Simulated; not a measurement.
**C2H6FSi: rigid scan of one bond length from a Python script**

A script is to give a rigid scan of one bond length; the system is C2H6FSi. SMILES: [CH2][SiH](C)F.

Program: an electronic-structure code, driven from Python. Level of theory: MP2/cc-pVDZ. These are calculated values, not measurements.

## (1) The structure

Bond lengths: C1–Si2 1.748 Å, Si2–C3 1.817 Å, Si2–F4 1.545 Å, C1–H5 1.093 Å, C1–H6 1.123 Å, Si2–H7 1.497 Å, C3–H8 1.059 Å, C3–H9 1.146 Å, C3–H10 1.104 Å. Angles (14 of 15 angles, heavy atoms first): C1–Si2–C3 111.8°, C1–Si2–F4 109.9°, C3–Si2–F4 107.3°, C1–Si2–H7 109.8°, C3–Si2–H7 109.8°, F4–Si2–H7 108.3°, Si2–C1–H5 123.0°, Si2–C1–H6 121.3°, Si2–C3–H8 115.0°, Si2–C3–H9 113.1°, Si2–C3–H10 113.4°, H5–C1–H6 115.3°, H8–C3–H9 103.0°, H8–C3–H10 106.1°.

The script reads c2h6fsi.xyz:

```xyz
10

C    -1.04430    1.25110   -0.23060
Si   -0.12360   -0.17650   -0.64230
C     0.88240   -0.75620    0.75580
F    -1.08140   -1.32640   -1.02570
H    -0.60730    2.25290   -0.20180
H    -2.16060    1.21080   -0.11060
H     0.75880    0.11120   -1.81700
H     0.33860   -0.97700    1.63690
H     1.64700    0.01920    1.11260
H     1.47350   -1.66020    0.52560
```

## (2) The code

Contents of run_scan.py:

```python
"""Stretching a bond of C2H6FSi, the rest held rigid."""

import dft
import matplotlib.pyplot as plt
import numpy as np

BASIS_SET = "cc-pVDZ"
METHOD = "mp2"


def main() -> None:
    c2h6fsi = dft.Crystal.molecule_from_extxyz("c2h6fsi.xyz")

    symbols = [site.symbol for site in c2h6fsi.cartesian_sites]
    start = np.array([site.position_ang for site in c2h6fsi.cartesian_sites])
    axis = (start[2] - start[1]) / np.linalg.norm(start[2] - start[1])
    moving = [2, 7, 8, 9]
    lengths, energies = [1.599, 1.672, 1.745, 1.817, 1.89, 1.963, 2.035, 2.144], []
    for length in lengths:
        xyz = start.copy()
        xyz[moving] += (length - np.linalg.norm(start[2] - start[1])) * axis
        point = dft.Crystal.molecule()
        for symbol, place in zip(symbols, xyz):
            point = point.atom(symbol, place.tolist())
        calculation = (
            point.calculation()
            .basis(gaussian=BASIS_SET)
            .correlation(METHOD)
            .spin("collinear", total=1)
        )
        report = calculation.run(threads=1, pin="off").report
        energies.append(report["free_energy_ev"])
        print(f"r = {length:6.3f} A  E = {energies[-1]:.5f} eV  <S^2> = {abs(report['mean_field']['state']['spin_squared']):.3f}")

    # quartic fit about the minimum
    fit = np.polynomial.Polynomial.fit(lengths, np.array(energies) - min(energies), 4).convert()
    roots = [r.real for r in fit.deriv().roots() if abs(r.imag) < 1e-9 and fit.deriv(2)(r.real) > 0]
    r_e = min(roots, key=lambda r: abs(r - lengths[int(np.argmin(energies))]))
    print(f"minimum of the fit at {r_e:.4f} A, force constant {fit.deriv(2)(r_e):.2f} eV/A^2")
    plt.figure(figsize=(4.5, 3))
    plt.plot(lengths, np.array(energies) - min(energies), "o-")
    plt.xlabel("bond length (A)")
    plt.ylabel("E - E(min) (eV)")
    plt.tight_layout()
    plt.savefig("scan.png", dpi=100)


if __name__ == "__main__":
    main()
```

## (3) What the engine is handed

The engine receives this input (first run):

```yaml
crystal:
  periodic: [false, false, false]
  atoms:
    - { symbol: C, position_ang: [-1.0443, 1.2511, -0.2306] }
    - { symbol: Si, position_ang: [-0.1236, -0.1765, -0.6423] }
    - { symbol: C, position_ang: [0.7615302169607318, -0.6865496886402944, 0.5878198373089455] }
    - { symbol: F, position_ang: [-1.0814, -1.3264, -1.0257] }
    - { symbol: H, position_ang: [-0.6073, 2.2529, -0.2018] }
    - { symbol: H, position_ang: [-2.1606, 1.2108, -0.1106] }
    - { symbol: H, position_ang: [0.7588, 0.1112, -1.817] }
    - { symbol: H, position_ang: [0.2177302169607318, -0.9073496886402944, 1.4689198373089454] }
    - { symbol: H, position_ang: [1.5261302169607318, 0.08885031135970553, 0.9446198373089455] }
    - { symbol: H, position_ang: [1.3526302169607318, -1.5905496886402943, 0.3576198373089454] }
basis:
  gaussian:
    orbitals: cc-pVDZ
magnetization:
  spin_polarized: true
  initial_magnetization: 1.0
correlation:
  method: mp2
```

## (4) The run

Run with:

```console
> python run_scan.py
```

The program printed:

```text
r =  1.599 A  E = -12738.25117 eV  <S^2> = 0.760
r =  1.672 A  E = -12738.85130 eV  <S^2> = 0.760
r =  1.745 A  E = -12739.20347 eV  <S^2> = 0.760
r =  1.817 A  E = -12739.37134 eV  <S^2> = 0.760
r =  1.890 A  E = -12739.40782 eV  <S^2> = 0.760
r =  1.963 A  E = -12739.34621 eV  <S^2> = 0.760
r =  2.035 A  E = -12739.21641 eV  <S^2> = 0.760
r =  2.144 A  E = -12738.93285 eV  <S^2> = 0.761
minimum of the fit at 1.8761 A, force constant 19.29 eV/A^2
```

Run time: 14 s. Hardware: 1 thread of Arm Neoverse V2, shared host; peak memory 0.28 GiB.

## (5) Inputs of later runs

The engine's inputs for some of the other runs:

Run 3, against run 1:

```diff
@@ -6 +6 @@
-    - { symbol: C, position_ang: [0.7615302169607318, -0.6865496886402944, 0.5878198373089455] }
+    - { symbol: C, position_ang: [0.8423488609108675, -0.7331208296918786, 0.7001384716098249] }
@@ -11,3 +11,3 @@
-    - { symbol: H, position_ang: [0.2177302169607318, -0.9073496886402944, 1.4689198373089454] }
-    - { symbol: H, position_ang: [1.5261302169607318, 0.08885031135970553, 0.9446198373089455] }
-    - { symbol: H, position_ang: [1.3526302169607318, -1.5905496886402943, 0.3576198373089454] }
+    - { symbol: H, position_ang: [0.2985488609108675, -0.9539208296918786, 1.581238471609825] }
+    - { symbol: H, position_ang: [1.6069488609108675, 0.04227917030812139, 1.056938471609825] }
+    - { symbol: H, position_ang: [1.4334488609108675, -1.6371208296918784, 0.4699384716098248] }
```

Run 5, against run 1:

```diff
@@ -6 +6 @@
-    - { symbol: C, position_ang: [0.7615302169607318, -0.6865496886402944, 0.5878198373089455] }
+    - { symbol: C, position_ang: [0.9226139525051801, -0.779372990325301, 0.8116878001963145] }
@@ -11,3 +11,3 @@
-    - { symbol: H, position_ang: [0.2177302169607318, -0.9073496886402944, 1.4689198373089454] }
-    - { symbol: H, position_ang: [1.5261302169607318, 0.08885031135970553, 0.9446198373089455] }
-    - { symbol: H, position_ang: [1.3526302169607318, -1.5905496886402943, 0.3576198373089454] }
+    - { symbol: H, position_ang: [0.37881395250518013, -1.0001729903253012, 1.6927878001963146] }
+    - { symbol: H, position_ang: [1.6872139525051801, -0.003972990325301122, 1.1684878001963146] }
+    - { symbol: H, position_ang: [1.5137139525051801, -1.683372990325301, 0.5814878001963144] }
```

Run 6, against run 1:

```diff
@@ -6 +6 @@
-    - { symbol: C, position_ang: [0.7615302169607318, -0.6865496886402944, 0.5878198373089455] }
+    - { symbol: C, position_ang: [0.963023274480248, -0.8026585608510932, 0.8678471173467543] }
@@ -11,3 +11,3 @@
-    - { symbol: H, position_ang: [0.2177302169607318, -0.9073496886402944, 1.4689198373089454] }
-    - { symbol: H, position_ang: [1.5261302169607318, 0.08885031135970553, 0.9446198373089455] }
-    - { symbol: H, position_ang: [1.3526302169607318, -1.5905496886402943, 0.3576198373089454] }
+    - { symbol: H, position_ang: [0.41922327448024804, -1.0234585608510933, 1.7489471173467543] }
+    - { symbol: H, position_ang: [1.727623274480248, -0.027258560851093235, 1.2246471173467544] }
+    - { symbol: H, position_ang: [1.554123274480248, -1.7066585608510931, 0.6376471173467542] }
```

## (6) Run by run

From the records of these 8 runs:

| run | distance (Å) | energy from run 5 (eV) | <S²> | iterations in all | CPU time (s) |
| --- | --- | --- | --- | --- | --- |
| 1 | 1.60 | 1.1566 | 0.76 | 16 | 1.6 |
| 2 | 1.67 | 0.5565 | 0.76 | 16 | 1.6 |
| 3 | 1.75 | 0.2043 | 0.76 | 16 | 1.5 |
| 4 | 1.82 | 0.0365 | 0.76 | 16 | 1.5 |
| 5 | 1.89 | 0.0000 | 0.76 | 16 | 1.5 |
| 6 | 1.96 | 0.0616 | 0.76 | 16 | 1.5 |
| 7 | 2.04 | 0.1914 | 0.76 | 16 | 1.6 |
| 8 | 2.14 | 0.4750 | 0.76 | 16 | 1.6 |

## (7) Results

| quantity | value |
| --- | --- |
| bond length at the fit's minimum | 1.8761 Å |
| runs compared | 8 |
| range of energy | 1.157 eV |
| lowest point, distance (Å) | 1.89 |

What this shows: The lowest point, at 1.89, lies inside the range. The ends stand 1.16 and 0.475 eV above it. Caveats:
- The rest of the molecule is held rigid at a force-field or estimated start geometry, and the basis set is modest; single-reference methods fail as a bond breaks.
- The species is open-shell (spin multiplicity 2).
